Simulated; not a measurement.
# H3Sn: rigid scan of one bond length from a Python script

How does the energy of H3Sn change as one bond is stretched? A script is to give a rigid scan of one bond length; the system is H3Sn.

Computed with an electronic-structure code through its Python package. Level of theory: MP2/def2-SVP.

## Step 1: The system

Bond lengths: Sn1–H2 1.722 Å, Sn1–H3 1.788 Å, Sn1–H4 1.799 Å. Angles: H2–Sn1–H3 110.6°, H2–Sn1–H4 107.1°, H3–Sn1–H4 107.9°.

No structure file is read: the coordinates are typed or built in the script.

## Step 2: The script

Contents of h3sn_scan.py:

```python
"""Potential curve of H3Sn along one bond."""

import dft as az
from ase import Atoms
import numpy as np

atoms = Atoms(["Sn", "H", "H", "H"], positions=[
    [0.3151, -0.2447, -0.2725],
    [1.0706, 0.0341, 1.2501],
    [-1.1751, -1.2113, -0.0662],
    [-0.1551, 1.3617, -0.9317],
])
mol = az.Crystal.molecule_from_ase(atoms)

symbols = [site.symbol for site in mol.cartesian_sites]
start = np.array([site.position_ang for site in mol.cartesian_sites])
axis = (start[1] - start[0]) / np.linalg.norm(start[1] - start[0])
moving = [1]
lengths, energies = [1.516, 1.585, 1.654, 1.722, 1.791, 1.86, 1.929, 2.032], []
for length in lengths:
    xyz = start.copy()
    xyz[moving] += (length - np.linalg.norm(start[1] - start[0])) * axis
    point = az.Crystal.molecule()
    for symbol, place in zip(symbols, xyz):
        point = point.atom(symbol, place.tolist())
    job = (
        point.calculation()
        .basis(gaussian="def2-SVP")
        .correlation("MP2")
        .spin("collinear", total=1)
    )
    data = job.run(threads=1, pin="off").report
    energies.append(data["free_energy_ev"])
    print(f"r = {length:6.3f} A  E = {energies[-1]:.5f} eV  <S^2> = {abs(data['mean_field']['state']['spin_squared']):.3f}")

# quartic fit about the minimum
fit = np.polynomial.Polynomial.fit(lengths, np.array(energies) - min(energies), 4).convert()
roots = [r.real for r in fit.deriv().roots() if abs(r.imag) < 1e-9 and fit.deriv(2)(r.real) > 0]
r_e = min(roots, key=lambda r: abs(r - lengths[int(np.argmin(energies))]))
print(f"minimum of the fit at {r_e:.4f} A, force constant {fit.deriv(2)(r_e):.2f} eV/A^2")
```

## Step 3: The input behind the calls

The package turns the script's settings into the engine's input (first run):

```yaml
crystal:
  periodic: [false, false, false]
  atoms:
    - { symbol: Sn, position_ang: [0.3151, -0.2447, -0.2725] }
    - { symbol: H, position_ang: [0.980048541880109, 0.0006840548989733852, 1.0676067503198596] }
    - { symbol: H, position_ang: [-1.1751, -1.2113, -0.0662] }
    - { symbol: H, position_ang: [-0.1551, 1.3617, -0.9317] }
basis:
  gaussian:
    orbitals: def2-SVP
magnetization:
  spin_polarized: true
  initial_magnetization: 1.0
correlation:
  method: mp2
```

## Step 4: Running it

Run with:

```
python h3sn_scan.py
```

Log:

```text
r =  1.516 A  E = -5854.02186 eV  <S^2> = 0.753
r =  1.585 A  E = -5854.23553 eV  <S^2> = 0.753
r =  1.654 A  E = -5854.34051 eV  <S^2> = 0.753
r =  1.722 A  E = -5854.36237 eV  <S^2> = 0.753
r =  1.791 A  E = -5854.32125 eV  <S^2> = 0.753
r =  1.860 A  E = -5854.23176 eV  <S^2> = 0.753
r =  1.929 A  E = -5854.10610 eV  <S^2> = 0.754
r =  2.032 A  E = -5853.87099 eV  <S^2> = 0.756
minimum of the fit at 1.7089 A, force constant 14.16 eV/A^2
```

Wall time 3.1 s (1 thread of Arm Neoverse V2, shared host); peak memory 0.16 GiB.

## Step 5: What changed from run to run

The engine's inputs for some of the other runs:

Run 2, against run 1:

```diff
@@ -5 +5 @@
-    - { symbol: H, position_ang: [0.980048541880109, 0.0006840548989733852, 1.0676067503198596] }
+    - { symbol: H, position_ang: [1.0103133501846786, 0.011852590379203696, 1.1286010549188505] }
```

Run 4, against run 1:

```diff
@@ -5 +5 @@
-    - { symbol: H, position_ang: [0.980048541880109, 0.0006840548989733852, 1.0676067503198596] }
+    - { symbol: H, position_ang: [1.0704043463836066, 0.03402779850661752, 1.2497056886878617] }
```

Run 8, against run 1:

```diff
@@ -5 +5 @@
-    - { symbol: H, position_ang: [0.980048541880109, 0.0006840548989733852, 1.0676067503198596] }
+    - { symbol: H, position_ang: [1.2063766735490644, 0.08420527675113054, 1.5237380716688356] }
```

## Step 6: Run by run

From the records of these 8 runs:

```
run  distance (Å)  energy from run 4 (eV)  <S²>  iterations in all  CPU time (s)
  1          1.52                  0.3405  0.75                 12          0.31
  2          1.58                  0.1268  0.75                 12          0.31
  3          1.65                  0.0219  0.75                 12          0.31
  4          1.72                  0.0000  0.75                 12          0.31
  5          1.79                  0.0411  0.75                 12          0.31
  6          1.86                  0.1306  0.75                 12          0.31
  7          1.93                  0.2563  0.75                 12          0.32
  8          2.03                  0.4914  0.76                 12          0.32
```

## Step 7: Summary of results

| quantity | value |
| --- | --- |
| bond length at the fit's minimum | 1.7089 Å |
| runs compared | 8 |
| range of energy | 0.491 eV |
| lowest point, distance (Å) | 1.72 |

In words: The curve has its lowest point inside the range, at 1.72. The ends stand 0.341 and 0.491 eV above it. The distance scanned is the script's pair 0, 1. What to keep in mind:
- The rest of the molecule is held rigid at a force-field or estimated start geometry, and the basis set is modest; single-reference methods fail as a bond breaks.
- def2 sets replace the cores of elements past krypton by effective core potentials.
- The run takes the species as open-shell (spin multiplicity 2), which needn't be its ground state.
- S² is that of the Hartree-Fock reference.
- Spin-orbit coupling of the heavy open-shell atom is left out.
